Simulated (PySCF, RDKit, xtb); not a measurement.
# C2HFSi: a search for the lowest isomer

Task: start from the formula C2HFSi, draw up candidate structures, narrow them down in stages, and characterise the one that lies lowest at 298.15 K.

The funnel: GFN2-xTB relaxations, single points with a density functional, relaxations at PBE0-D3(BJ)/def2-SVP, harmonic vibrations (at GFN2-xTB), and a last energy at a higher level. All values are calculated.

1 further run of the same task is left out (it didn't finish).

## 1. Candidates

All bonding patterns within simple valence rules are listed by program: one Lewis structure each, at most two rings and one unusual centre or charged pair. O–O, O–halogen and N–halogen bonds and N–N–N chains are not drawn. That gives 11 candidates.

| label | SMILES | spin |
| --- | --- | --- |
| c026 | [C]=C=[SiH]F | singlet |
| c174 | FC#C[SiH] | triplet |
| c231 | [C]=C=[SiH]F | triplet |
| c524 | FC=C=[Si] | singlet |
| c635 | FC=C=[Si] | triplet |
| c688 | FC#C[SiH] | singlet |
| c700 | FC1=[Si]=C1 | singlet |
| c730 | [CH+]=[Si-]#CF | singlet |
| c844 | C#C[Si]F | triplet |
| c954 | [C+]#[Si-]=CF | singlet |
| c959 | C#C[Si]F | singlet |

Candidates are built by distance geometry, with a force field where one applies, in up to four conformers (letters a to d). 6 starts with atoms placed at random are added, to find patterns that the rules miss.

## 2. First filter: tight binding

All 21 starts are relaxed the same way. One of them, c688a (enumerated, embedded by distance geometry and MMFF94), in full:

File start.xyz:

```xyz
5
c688a
C     -1.984526     0.352905    -0.801745
C     -1.485638     1.462250    -0.906157
F     -2.574014    -0.838488    -0.664051
Si    -0.668912     3.104194    -1.112308
H      0.407582     3.049003    -2.136570
```

Started as:

```console
$ xtb start.xyz --gfn 2 --opt
```

What it wrote, cut to the lines that bear on the results:

```text
* xtb version 6.7.1
[...]
          :  # basis functions                  23          :
[...]
          :  # electrons                        20          :
[...]
          :  Hamiltonian                  GFN2-xTB          :
[...]
          :  net charge                          0          :
          :  unpaired electrons                  0          :
[...]
   *** convergence criteria satisfied after 12 iterations ***
[...]
   *** GEOMETRY OPTIMIZATION CONVERGED AFTER 12 ITERATIONS ***
[...]
   *** convergence criteria satisfied after 3 iterations ***
[...]
         ::                     SUMMARY                     ::
         :::::::::::::::::::::::::::::::::::::::::::::::::::::
         :: total energy             -11.107825027182 Eh    ::
         :: gradient norm              0.000613913376 Eh/a0 ::
         :: HOMO-LUMO gap              2.172973214161 eV    ::
         ::.................................................::
         :: SCC energy               -11.255407139185 Eh    ::
         :: -> isotropic ES            0.009153044279 Eh    ::
         :: -> anisotropic ES          0.000539766121 Eh    ::
         :: -> anisotropic XC         -0.009430514005 Eh    ::
         :: -> dispersion             -0.002552560961 Eh    ::
         :: repulsion energy           0.147582112003 Eh    ::
         :: add. restraining           0.000000000000 Eh    ::
         :: total charge              -0.000000000000 e     ::
         :::::::::::::::::::::::::::::::::::::::::::::::::::::
[...]
        10        2.0000           -0.3338268              -9.0839 (HOMO)
        11                         -0.2539715              -6.9109 (LUMO)
[...]
          | TOTAL ENERGY              -11.107825027182 Eh   |
          | GRADIENT NORM               0.000613913376 Eh/α |
          | HOMO-LUMO GAP               2.172973214161 eV   |
           -------------------------------------------------
[...]
```

## 3. Distinct minima at GFN2-xTB

21 of the 21 relaxations converged; the search merged 9 into others by its test of bonds and energy. 12 distinct structures remain:

| label | start | SMILES after | spin | energy (kcal/mol) |
| --- | --- | --- | --- | --- |
| c425 | random and drawn | C#C[Si]F | singlet | 0.0 |
| c026a | drawn | [C]=C=[SiH]F | singlet | 26.4 |
| c524a | drawn and random | FC=C=[Si] | singlet | 42.4 |
| c688a | drawn | FC#C[SiH] | singlet | 43.8 |
| c700a | drawn | [F][C]1[CH][Si]1 ‡ | singlet | 46.6 |
| c844a | drawn | C#C[Si]F | triplet | 53.3 |
| c231b | drawn | [C][C][SiH][F] ‡ | triplet | 73.7 |
| c587 | random | [C][C][H][Si][F] ‡ | singlet | 76.0 |
| c635a | drawn | FC=C=[Si] | triplet | 79.0 |
| c174a | drawn | FC#C[SiH] | triplet | 84.4 |
| c240 | random and drawn | [CH][Si][C][F] ‡ | singlet | 118.3 |
| c954a | drawn | [C][Si][CH][F] ‡ | singlet | 119.0 |

‡ marks the bonded skeleton alone, with all bonds drawn single: no Lewis structure was assigned that passes a check against the bond lengths.

GFN2-xTB has no spin polarisation, so it can't rank spin states and is rough for open shells.

## 4. Single points on the low minima

A choice of the minima (the low ones first, few conformers of a pattern, up to a cap) and the lowest that fell apart get a single point at r2SCAN-D4/def2-SVP on the tight-binding geometry, and one at HF/STO-3G for comparison. Some singlets are also tried as triplets at the same geometry (label ending in t). The first, c425:

File mol.xyz:

```xyz
5
C2HFSi
C      0.441383     0.618409     1.002996
C      1.531784     0.231725     1.338938
F     -1.527937     0.704247    -0.716981
Si    -1.246316     1.368498     0.760240
H      2.487197    -0.136228     1.585957
```

File input.py:

```python
from pyscf import gto, dft

mol = gto.Mole()
mol.atom = 'mol.xyz'
mol.max_memory = 3720
mol.verbose = 3
mol.basis = 'def2-svp'
mol.charge = 0
mol.build()

mf = dft.RKS(mol)
mf.xc = 'r2scan'
mf = mf.density_fit(auxbasis='def2-universal-jkfit')
mf.disp = 'd4'
mf.conv_tol = 1e-09
mf.grids.level = 3
mf.max_cycle = 100
mf.kernel()
if not mf.converged:
    mf = mf.newton().run(mf.mo_coeff, mf.mo_occ)

e_tot = mf.e_tot
print('E(%s) = %.9f' % ('R2SCAN', e_tot))
```

Started as:

```console
$ OMP_NUM_THREADS=2 python input.py
```

What it wrote:

```text
converged SCF energy = -465.742795522388
E(R2SCAN) = -465.742795522
```

Wall time 4.2 s (2 threads of Arm Neoverse V1, shared host); peak memory 0.35 GiB.

Relative energies in kcal/mol, each column from its lowest structure that stays in one piece:

| label | SMILES | spin | GFN2-xTB | HF/STO-3G | r2SCAN-D4/def2-SVP |
| --- | --- | --- | --- | --- | --- |
| c425 | C#C[Si]F | singlet | 0.0 | 0.0 | 0.0 |
| c524a | FC=C=[Si] | singlet | 42.4 | 53.7 | 40.8 |
| c026a | [C]=C=[SiH]F | singlet | 26.4 | 77.5 | 43.4 |
| c425t | C#C[Si]F | triplet | – | – | 44.7 |
| c688a | FC#C[SiH] | singlet | 43.8 | 32.2 | 60.4 |
| c524at | FC=C=[Si] | triplet | – | – | 71.1 |
| c026at | [C]=C=[SiH]F | triplet | – | – | 80.3 |

## 5. Relaxing the best candidates

3 candidates are relaxed at PBE0-D3(BJ)/def2-SVP (chosen among the lowest in one piece). The first, c425:

File geometry.xyz:

```xyz
5

C      0.441383     0.618409     1.002996
C      1.531784     0.231725     1.338938
F     -1.527937     0.704247    -0.716981
Si    -1.246316     1.368498     0.760240
H      2.487197    -0.136228     1.585957
```

File job.py:

```python
# C#C[Si]F
from pyscf import gto, dft
from pyscf.geomopt.geometric_solver import kernel as optimise

system = gto.M(
    atom='geometry.xyz',
    basis='def2-svp',
    max_memory=3720,
    charge=0,
    verbose=3,
)

mf = dft.RKS(system)
mf.xc = 'pbe0'
mf = mf.density_fit(auxbasis='def2-universal-jkfit')
mf.conv_tol = 1e-09
mf.disp = 'd3bj'
mf.max_cycle = 100
mf.grids.level = 3
converged, mol_eq = optimise(mf, maxsteps=120, convergence_set='GAU')
print('converged:', converged)
print(mol_eq.tostring())

mf.reset(mol_eq)
system = mol_eq
mf.kernel()
if not mf.converged:
    mf = mf.newton().run(mf.mo_coeff, mf.mo_occ)
etot = mf.e_tot
print('E = %.10f Eh' % etot)
```

Started as:

```console
$ OMP_NUM_THREADS=2 python job.py
```

What it wrote:

```text
#|     Arguments passed to driver run_optimizer():      |#
convergence_set           GAU
maxiter                   120
----------------------------------------------------------
Custom engine selected.
Bonds will be generated from interatomic distances less than 1.20 times sum of covalent radii
15 internal coordinates being used (instead of 15 Cartesians)
Internal coordinate system (atoms numbered from 1):
Distance 1-2
Distance 1-4
Distance 2-5
Distance 3-4
Angle 1-4-3
LinearAngleX 2-1-4
LinearAngleY 2-1-4
LinearAngleX 1-2-5
LinearAngleY 1-2-5
Translation-X 1-5
Translation-Y 1-5
Translation-Z 1-5
Rotation-A 1-5
Rotation-B 1-5
Rotation-C 1-5
> ===== Optimization Info: ====
> Job type: Energy minimization
> Maximum number of optimization cycles: 120
> Initial / maximum trust radius (Angstrom): 0.100 / 0.300
> Convergence Criteria:
> Will converge when all 5 criteria are reached:
>  |Delta-E| < 1.00e-06
>  RMS-Grad  < 3.00e-04
>  Max-Grad  < 4.50e-04
>  RMS-Disp  < 1.20e-03
>  Max-Disp  < 1.80e-03
> === End Optimization Info ===

Geometry optimization cycle 1
Cartesian coordinates (Angstrom)
 Atom        New coordinates             dX        dY        dZ
   C   0.441383   0.618409   1.002996   -0.000000  0.000000  0.000000
   C   1.531784   0.231725   1.338938    0.000000 -0.000000  0.000000
   F  -1.527937   0.704247  -0.716981    0.000000  0.000000  0.000000
  Si  -1.246316   1.368498   0.760240    0.000000  0.000000  0.000000
   H   2.487197  -0.136228   1.585957    0.000000  0.000000  0.000000

WARN: Mole.unit (angstrom) is changed to Bohr

converged SCF energy = -465.550668143326
--------------- DFRKS_Scanner gradients ---------------
         x                y                z
0 C     0.0321619528    -0.0137345731     0.0058257205
1 C    -0.0160270555     0.0064892800    -0.0037437468
2 F     0.0027185929    -0.0026821468    -0.0025224383
3 Si    -0.0013558482     0.0038385398     0.0057112547
4 H    -0.0174613376     0.0061482503    -0.0053518017
----------------------------------------------
cycle 1: E = -465.550668143  dE = -465.551  norm(grad) = 0.0448491
Step    0 : Gradient = 2.006e-02/3.545e-02 (rms/max) Energy = -465.5506681433
Hessian Eigenvalues: 5.00000e-02 5.00000e-02 5.00000e-02 ... 3.94373e-01 4.35719e-01 1.02486e+00

Geometry optimization cycle 2
Cartesian coordinates (Angstrom)
 Atom        New coordinates             dX        dY        dZ
   C   0.441434   0.616274   1.001436    0.000051 -0.002135 -0.001560
   C   1.548927   0.226026   1.346096    0.017143 -0.005699  0.007158
   F  -1.583595   0.722587  -0.730063   -0.055658  0.018340 -0.013082
  Si  -1.250332   1.359602   0.744529   -0.004016 -0.008896 -0.015711
   H   2.527756  -0.140979   1.613440    0.040559 -0.004751  0.027483
converged SCF energy = -465.551966491939
--------------- DFRKS_Scanner gradients ---------------
         x                y                z
0 C    -0.0016246525     0.0004369144    -0.0006886126
1 C     0.0005285051     0.0004538877     0.0011527956
2 F    -0.0005916214    -0.0006908149    -0.0020808671
3 Si     0.0001252042     0.0008997444     0.0017653526
4 H     0.0015158133    -0.0009571743    -0.0001939321
----------------------------------------------
cycle 2: E = -465.551966492  dE = -0.00129835  norm(grad) = 0.00417962
Step    1 : Displace = 3.671e-02/5.984e-02 (rms/max) Trust = 1.000e-01 (=) Grad = 1.869e-03/2.271e-03 (rms/max) E (change) = -465.5519664919 (-1.298e-03) Quality = 0.924
Hessian Eigenvalues: 4.99735e-02 5.00000e-02 5.00000e-02 ... 4.02492e-01 4.39069e-01 1.06134e+00

Geometry optimization cycle 3
Cartesian coordinates (Angstrom)
 Atom        New coordinates             dX        dY        dZ
   C   0.442157   0.613158   0.998814    0.000723 -0.003115 -0.002622
   C   1.549111   0.223976   1.343088    0.000184 -0.002050 -0.003008
   F  -1.582108   0.719548  -0.726740    0.001487 -0.003040  0.003323
  Si  -1.248924   1.356334   0.745010    0.001408 -0.003268  0.000481
   H   2.526276  -0.136680   1.617576   -0.001480  0.004299  0.004137
converged SCF energy = -465.551990880329
--------------- DFRKS_Scanner gradients ---------------
         x                y                z
0 C    -0.0004352619     0.0000179394    -0.0003485632
1 C     0.0001699017     0.0003171647     0.0006404628
2 F    -0.0000643252    -0.0001437393    -0.0005848118
3 Si     0.0000389915     0.0002805793     0.0005554697
4 H     0.0002423951    -0.0003295777    -0.0003094771
----------------------------------------------
cycle 3: E = -465.55199088  dE = -2.43884e-05  norm(grad) = 0.00136736
Step    2 : Displace = 3.826e-03/5.300e-03 (rms/max) Trust = 1.414e-01 (+) Grad = 6.115e-04/7.346e-04 (rms/max) E (change) = -465.5519908803 (-2.439e-05) Quality = 1.307
Hessian Eigenvalues: 4.46887e-02 4.99997e-02 5.00000e-02 ... 4.03993e-01 4.39842e-01 1.05731e+00

Geometry optimization cycle 4
Cartesian coordinates (Angstrom)
 Atom        New coordinates             dX        dY        dZ
   C   0.443975   0.608645   0.996404    0.001817 -0.004513 -0.002410
   C   1.551085   0.221392   1.340869    0.001974 -0.002585 -0.002219
   F  -1.584123   0.714340  -0.724559   -0.002016 -0.005208  0.002181
  Si  -1.247763   1.350508   0.744930    0.001161 -0.005827 -0.000080
   H   2.527727  -0.131598   1.624421    0.001451  0.005082  0.006845
converged SCF energy = -465.551997729153
--------------- DFRKS_Scanner gradients ---------------
         x                y                z
0 C     0.0001910982    -0.0000954961     0.0000028591
1 C    -0.0000869675     0.0001170779     0.0001158391
2 F     0.0001192760     0.0002360281     0.0002808426
3 Si    -0.0000548949    -0.0001218046    -0.0002644557
4 H    -0.0002201158     0.0000073588    -0.0001800851
----------------------------------------------
cycle 4: E = -465.551997729  dE = -6.84882e-06  norm(grad) = 0.000630767
Step    3 : Displace = 4.245e-03/6.192e-03 (rms/max) Trust = 2.000e-01 (+) Grad = 2.821e-04/3.858e-04 (rms/max) E (change) = -465.5519977292 (-6.849e-06) Quality = 0.980
Hessian Eigenvalues: 2.95444e-02 5.00000e-02 5.00000e-02 ... 4.05563e-01 4.97085e-01 1.10930e+00

Geometry optimization cycle 5
Cartesian coordinates (Angstrom)
 Atom        New coordinates             dX        dY        dZ
   C   0.445313   0.605454   0.995671    0.001338 -0.003191 -0.000733
   C   1.552971   0.220124   1.340597    0.001887 -0.001268 -0.000272
   F  -1.585235   0.708062  -0.723760   -0.001112 -0.006278  0.000798
  Si  -1.247503   1.345233   0.744899    0.000260 -0.005275 -0.000031
   H   2.529913  -0.128483   1.628758    0.002186  0.003115  0.004337
converged SCF energy = -465.551998694033
--------------- DFRKS_Scanner gradients ---------------
         x                y                z
0 C     0.0001892002    -0.0000392435     0.0000858036
1 C    -0.0000995254    -0.0000097935    -0.0000932398
2 F     0.0000978735     0.0002603428     0.0003031532
3 Si    -0.0000677037    -0.0001348073    -0.0002987828
4 H    -0.0001731035     0.0000668672    -0.0000435536
----------------------------------------------
cycle 5: E = -465.551998694  dE = -9.6488e-07  norm(grad) = 0.000617264
Step    4 : Displace = 2.060e-03/3.016e-03 (rms/max) Trust = 2.828e-01 (+) Grad = 2.760e-04/4.114e-04 (rms/max) E (change) = -465.5519986940 (-9.649e-07) Quality = 0.572
Hessian Eigenvalues: 1.01385e-02 4.99997e-02 5.00000e-02 ... 4.07994e-01 4.48280e-01 1.07377e+00

Geometry optimization cycle 6
Cartesian coordinates (Angstrom)
 Atom        New coordinates             dX        dY        dZ
   C   0.448067   0.598953   0.995565    0.002755 -0.006502 -0.000106
   C   1.557133   0.218459   1.341769    0.004161 -0.001665  0.001171
   F  -1.585986   0.691500  -0.722250   -0.000752 -0.016563  0.001510
  Si  -1.247481   1.332690   0.744904    0.000021 -0.012544  0.000004
   H   2.535072  -0.122596   1.636305    0.005159  0.005887  0.007547
converged SCF energy = -465.551998575713
--------------- DFRKS_Scanner gradients ---------------
         x                y                z
0 C     0.0000278084     0.0000857613     0.0001373023
1 C    -0.0000073059    -0.0002029171    -0.0003204042
2 F     0.0000065152     0.0001796528     0.0000652859
3 Si    -0.0000423424    -0.0000334376    -0.0000889545
4 H    -0.0000402840     0.0001138877     0.0001515170
----------------------------------------------
cycle 6: E = -465.551998576  dE = 1.1832e-07  norm(grad) = 0.000505789
Step    5 : Displace = 2.660e-03/3.877e-03 (rms/max) Trust = 2.828e-01 (=) Grad = 2.262e-04/3.793e-04 (rms/max) E (change) = -465.5519985757 (+1.183e-07) Quality = -0.044
Hessian Eigenvalues: 3.89847e-03 4.99999e-02 5.00000e-02 ... 4.06632e-01 4.68042e-01 1.08730e+00

Geometry optimization cycle 7
Cartesian coordinates (Angstrom)
 Atom        New coordinates             dX        dY        dZ
   C   0.451011   0.592055   0.996829    0.002944 -0.006897  0.001264
   C   1.561747   0.217597   1.344621    0.004614 -0.000862  0.002852
   F  -1.585212   0.670494  -0.720254    0.000774 -0.021005  0.001996
  Si  -1.247879   1.317657   0.745081   -0.000397 -0.015032  0.000177
   H   2.541101  -0.116766   1.642909    0.006029  0.005830  0.006604
converged SCF energy = -465.551998370905
--------------- DFRKS_Scanner gradients ---------------
         x                y                z
0 C    -0.0001249675     0.0001666322     0.0001281582
1 C     0.0000282503    -0.0002834169    -0.0004207288
2 F    -0.0000725209     0.0000672615    -0.0002175178
3 Si     0.0000080977     0.0000852217     0.0001735827
4 H     0.0001048930     0.0001046717     0.0002670230
----------------------------------------------
cycle 7: E = -465.551998371  dE = 2.04808e-07  norm(grad) = 0.000711168
Step    6 : Displace = 1.327e-03/1.904e-03 (rms/max) Trust = 1.330e-03 (-) Grad = 3.180e-04/5.081e-04 (rms/max) E (change) = -465.5519983709 (+2.048e-07) Quality = -0.059
Poor-quality step dominated by net translation/rotation detected; will project out net forces and torques past this point.
Hessian Eigenvalues: 9.66286e-04 4.99986e-02 5.00000e-02 ... 4.07775e-01 5.95356e-01 1.16809e+00

Geometry optimization cycle 8
Cartesian coordinates (Angstrom)
 Atom        New coordinates             dX        dY        dZ
   C   0.450956   0.592148   0.997357   -0.000056  0.000092  0.000528
   C   1.561748   0.217952   1.345200    0.000001  0.000355  0.000579
   F  -1.584550   0.669380  -0.720137    0.000662 -0.001115  0.000118
  Si  -1.248065   1.317176   0.745121   -0.000186 -0.000482  0.000041
   H   2.541229  -0.117007   1.642271    0.000128 -0.000241 -0.000638
converged SCF energy = -465.551999245942
--------------- DFRKS_Scanner gradients ---------------
         x                y                z
0 C    -0.0001169807     0.0001453559     0.0001012013
1 C     0.0000241866    -0.0002419231    -0.0003590286
2 F    -0.0000587009     0.0000610596    -0.0002176100
3 Si     0.0000138012     0.0000862891     0.0001809117
4 H     0.0000823922     0.0000889808     0.0002231362
----------------------------------------------
cycle 8: E = -465.551999246  dE = -8.75037e-07  norm(grad) = 0.000626464
Step    7 : Displace = 6.328e-04/9.189e-04 (rms/max) Trust = 6.635e-04 (-) Grad = 2.663e-04/4.116e-04 (rms/max) E (change) = -465.5519992459 (-8.750e-07) Quality = 0.933
Hessian Eigenvalues: 9.66286e-04 4.99986e-02 5.00000e-02 ... 4.07775e-01 5.95356e-01 1.16809e+00
Converged! =D

converged: True
C           0.45095560        0.59214779        0.99735739
C           1.56174809        0.21795211        1.34519977
F          -1.58455038        0.66937977       -0.72013679
Si         -1.24806482        1.31717551        0.74512121
H           2.54122948       -0.11700676        1.64227090
converged SCF energy = -465.551999245958
E = -465.5519992460 Eh
```

Run time: 18 s. Hardware: 2 threads of Arm Neoverse V1, shared host; peak memory 0.7 GiB.

Energy change by step (eV): 0.0000, -0.0353, -0.0360, -0.0362, -0.0362, -0.0362, -0.0362, -0.0362.

After the run. Bond lengths: C1–C2 1.223 Å, C1–Si4 1.864 Å, F3–Si4 1.637 Å, C2–H5 1.077 Å. Angles: C2–C1–Si4 170.2°, C1–Si4–F3 98.9°, C1–C2–H5 179.4°.

[end of part 1 of 3]
